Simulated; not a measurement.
# MgBe3Ge: one candidate of a structure search, part 2 of 2

Aim: relax a trial structure of MgBe3Ge and see where it ends.

DFT PBE, scalar-relativistic, plane waves, PAW.

## 4. Final relaxation

The end of the coarse run is made exact in the group found at a tolerance of 0.06 Å and reduced to its primitive cell.

Contents of input.yaml:

```yaml
crystal:
  lattice:
    - [4.7424812573, 0.0, 0.0]
    - [-2.3712406286, 4.1071092458, 0.0]
    - [0.0, 0.0, 5.0759257157]
  atoms:
    - { symbol: Mg, position: [0.0, 0.0, 0.0] }
    - { symbol: Be, position: [0.5, 0.0, 0.0] }
    - { symbol: Be, position: [0.0, 0.5, 0.0] }
    - { symbol: Be, position: [0.5, 0.5, 0.0] }
    - { symbol: Ge, position: [0.0, 0.0, 0.5] }
basis:
  ecutwfc: 420
kpoints:
  mp_grid: { grid: [12, 12, 8] }
hamiltonian:
  xc: pbe
scf:
  occupations: { method: gaussian, width: 0.1 }
output:
  forces: true
  stress: true
  eigenvalues: true
relax:
  adjacent_minimum: "off"
  f_tol: 0.01
  max_steps: 80
  cell: { stress_tol: 0.05 }
```

On the command line:

```
$ dft run input.yaml --threads 1 --pin off --max-ram 2560MiB --backend cpu --events-out ev --progress --plain --runs-dir out
```

What it wrote, cut to the lines that bear on the results:

```text
Warning: RAYON_NUM_THREADS=1 ignored (pool sized by the plan → 1); use --threads N
[...]
Pseudopotentials: kind: paw
Pseudopotential: Mg, paw, valence charge 10, recommended cutoff 420 eV (normal), Mg.paw
Pseudopotential: Be, paw, valence charge 2, recommended cutoff 420 eV (normal), Be.paw
Pseudopotential: Ge, paw, valence charge 14, recommended cutoff 420 eV (normal), Ge.paw
Functional definition: PBE
[...]
Crystal: 5 atoms, lattice volume = 98.868 Å³
Basis set: ecut = 420 eV, 1907 PW (Γ), exchange–correlation on 64×64×72 points (8 copies of the dense FFT grid, shifted against one another)
Bands: 20, of which v1, the nominal top of the filled ones, is band 15 counted from 1 (14 counted from 0)
Symmetry: 24 space group operations
Space group: P6/mmm (ITA 191), of the structure as read, at distance tolerance 4.6e-5 Å
k-points: 95 of 1152
[...]
--- Relaxed structure (3 steps of the walk, 3 accepted, 1 SCFs on fresh bases) ---
  F+E_penalty+E_count = -6492.14126129 eV   max|allowed force component| = 2.314e-30 eV/Å   (the final SCF, on the basis selected at the relaxed cell)
  cell:  # Å, volume = 98.6067 Å³
    - [4.745252107026455, -2.8884384093074652e-11, -1.723026256640718e-30]
    - [-2.372626053488213, 4.109508872060987, 2.451893938393751e-19]
    - [4.933026896505092e-34, 3.0302655101651447e-19, 5.056583524035227]
  atoms:
    - { symbol: Mg, position: [-2.5987888819726977e-39, 6.716386745112697e-37, 4.527839539413356e-72] }
    - { symbol: Be, position: [0.4999999999999999, 4.0389678347315804e-28, -2.1895288505075267e-47] }
    - { symbol: Be, position: [-2.7755575615628914e-17, 0.4999999999999999, 0.0] }
    - { symbol: Be, position: [0.4999999999999999, 0.4999999999999999, 3.009265538105056e-36] }
    - { symbol: Ge, position: [-3.009265538105056e-36, 6.018531076210112e-36, 0.49999999999999994] }
```

Run time: 45 s. Hardware: 1 thread of Arm Neoverse V1, shared host; peak memory 0.46 GiB.

Step by step:

```
step  E - E(step 1) (eV/cell)  largest force component (eV/Å)  pressure (GPa)  volume (Å³)
   1                   0.0000                          0.0000           -0.07        98.87
   2                  -0.0005                          0.0000           -0.02        98.68
   3                  -0.0005                          0.0000            0.00        98.61
   4                  -0.0005                          0.0000            0.00        98.61
```

Step 1 is the start. Step 4 repeats the geometry before it on a plane-wave basis chosen anew for that cell, so its energy need not be comparable with the rows above.

|  | before | after | change |
| --- | --- | --- | --- |
| a (Å) | 4.742 | 4.745 | +0.1 % |
| b (Å) | 4.742 | 4.745 | +0.1 % |
| c (Å) | 5.076 | 5.057 | -0.4 % |
| volume (Å³/atom) | 19.77 | 19.72 | -0.3 % |
| shortest distance (Å) | 2.371 | 2.373 | +0.1 % |
| space group (0.01 Å) | P6/mmm | P6/mmm | same |

The run keeps the 24 symmetry operations of the start, so it could not have lowered the symmetry.

## 5. Variant: xc lda, occupations.method fermi_dirac, occupations.width 0.2

Contents of input.yaml:

```yaml
crystal:
  lattice:
    - [4.745252107, 0.0, 0.0]
    - [-2.3726260535, 4.1095088721, 0.0]
    - [0.0, 0.0, 5.056583524]
  atoms:
    - { symbol: Mg, position: [0.0, 0.0, 0.0] }
    - { symbol: Be, position: [0.5, 0.0, 0.0] }
    - { symbol: Be, position: [0.0, 0.5, 0.0] }
    - { symbol: Be, position: [0.5, 0.5, 0.0] }
    - { symbol: Ge, position: [0.0, 0.0, 0.5] }
basis:
  ecutwfc: 420
kpoints:
  mp_grid: { grid: [12, 12, 8] }
hamiltonian:
  xc: lda
scf:
  occupations: { method: fermi_dirac, width: 0.2 }
output:
  forces: true
  eigenvalues: true
  stress: true
```

On the command line:

```
$ dft run input.yaml --threads 1 --pin off --max-ram 2560MiB --backend cpu --events-out ev --progress --plain --runs-dir out
```

What it wrote, cut to the lines that bear on the results:

```text
Warning: RAYON_NUM_THREADS=1 ignored (pool sized by the plan → 1); use --threads N
band count auto-derived: 21 (N_el = 30.0; filled up to band 15; 20 by the electrons, moments and atoms)
[...]
Pseudopotentials: kind: paw
Pseudopotential: Mg, paw, valence charge 10, recommended cutoff 420 eV (normal), Mg.paw
Pseudopotential: Be, paw, valence charge 2, recommended cutoff 420 eV (normal), Be.paw
Pseudopotential: Ge, paw, valence charge 14, recommended cutoff 420 eV (normal), Ge.paw
Functional definition: SPW92
[...]
Crystal: 5 atoms, lattice volume = 98.607 Å³
Basis set: ecut = 420 eV, 1907 PW (Γ)
Bands: 21, of which v1, the nominal top of the filled ones, is band 15 counted from 1 (14 counted from 0)
Symmetry: 24 space group operations
Space group: P6/mmm (ITA 191), of the structure as read, at distance tolerance 4.6e-5 Å
k-points: 95 of 1152
[...]
SCF iter   1: F=—  HF=-6376.852496 eV  |F-HF|=—  |Δ(HF+E_count)|=         —  Δρ=4.54e-3  dr2=2.04e-2  ethr=1.77e-3  ⟨swp⟩=5.9  Hψ=10256  notcnv=0
[...]
SCF iter   8: F=-6376.846732 eV  HF=-6376.846732 eV  |F-HF|=1.77e-9  |Δ(HF+E_count)|=   9.79e-9  Δρ=1.40e-6  dr2=4.19e-9  ethr=3.33e-10  ⟨swp⟩=4.0  Hψ=5948  notcnv=0
[...]
SCF converged after 8 iterations
Free energy (F): -6376.846732 eV
[...]
E sigma→0 (E₀):  -6376.717774 eV
Entropy (-TS):   -0.257916 eV (-51.583 meV/atom)
Fermi energy:    3.394600 eV
[...]
--- Forces (eV/Å), atoms counted from 1 ---
  atom   1  Mg     0.00000000     0.00000000     0.00000000
  atom   2  Be     0.00000000     0.00000000     0.00000000
  atom   3  Be     0.00000000     0.00000000     0.00000000
  atom   4  Be     0.00000000     0.00000000     0.00000000
  atom   5  Ge     0.00000000     0.00000000     0.00000000
[...]
--- Stress (GPa, compression-positive) ---
       -2.253501       0.000000       0.000000
        0.000000      -2.253501       0.000000
        0.000000       0.000000      -2.391423
  P = ⅓ Tr σ = -2.2995 GPa (-22.995 kbar)
--- Band table (eV; the first three rows and the last of 95) ---
[... band rows left out ...]
[...]
```

Run time: 12 s. Hardware: 1 thread of Arm Neoverse V1, shared host; peak memory 0.42 GiB.

```tsv
run	ending	energy change	pressure (GPa)	gap (eV)	force (eV/Å)	cycles	time
step 4	converged	-	0.0	0.00	0.00	-	45 s
variant	converged	not comparable	-2.3	0.00	0.00	8	12 s
```

After a change of functional the difference of the totals has no physical meaning; the pressure goes from 0.0 to -2.3 GPa. The smearing changed too.

## 6. Outcome

The summary covers parts 1 to 2. Changes of volume or cell count from the first structure of part 1.

```
                              quantity                                                                       value
symmetry at the end (tolerance 0.05 Å)                                                space group P6/mmm (No. 191)
                     conventional cell  a = 4.745 Å, b = 4.745 Å, c = 5.057 Å, α = 90.00°, β = 90.00°, γ = 120.00°
                                volume                                                               19.72 Å³/atom
              energy over the elements                                                               +0.99 eV/atom
                       gap on the mesh                                                                none (metal)
```

What this shows: The symmetry goes from space group P-62m (No. 189) to space group P6/mmm (No. 191), and the volume per atom grows by 71.5 % from the first guess. The formation energy is positive, so the separate elements lie lower. No finished test with a distortion of lower symmetry is shown, so the end may be a saddle point.
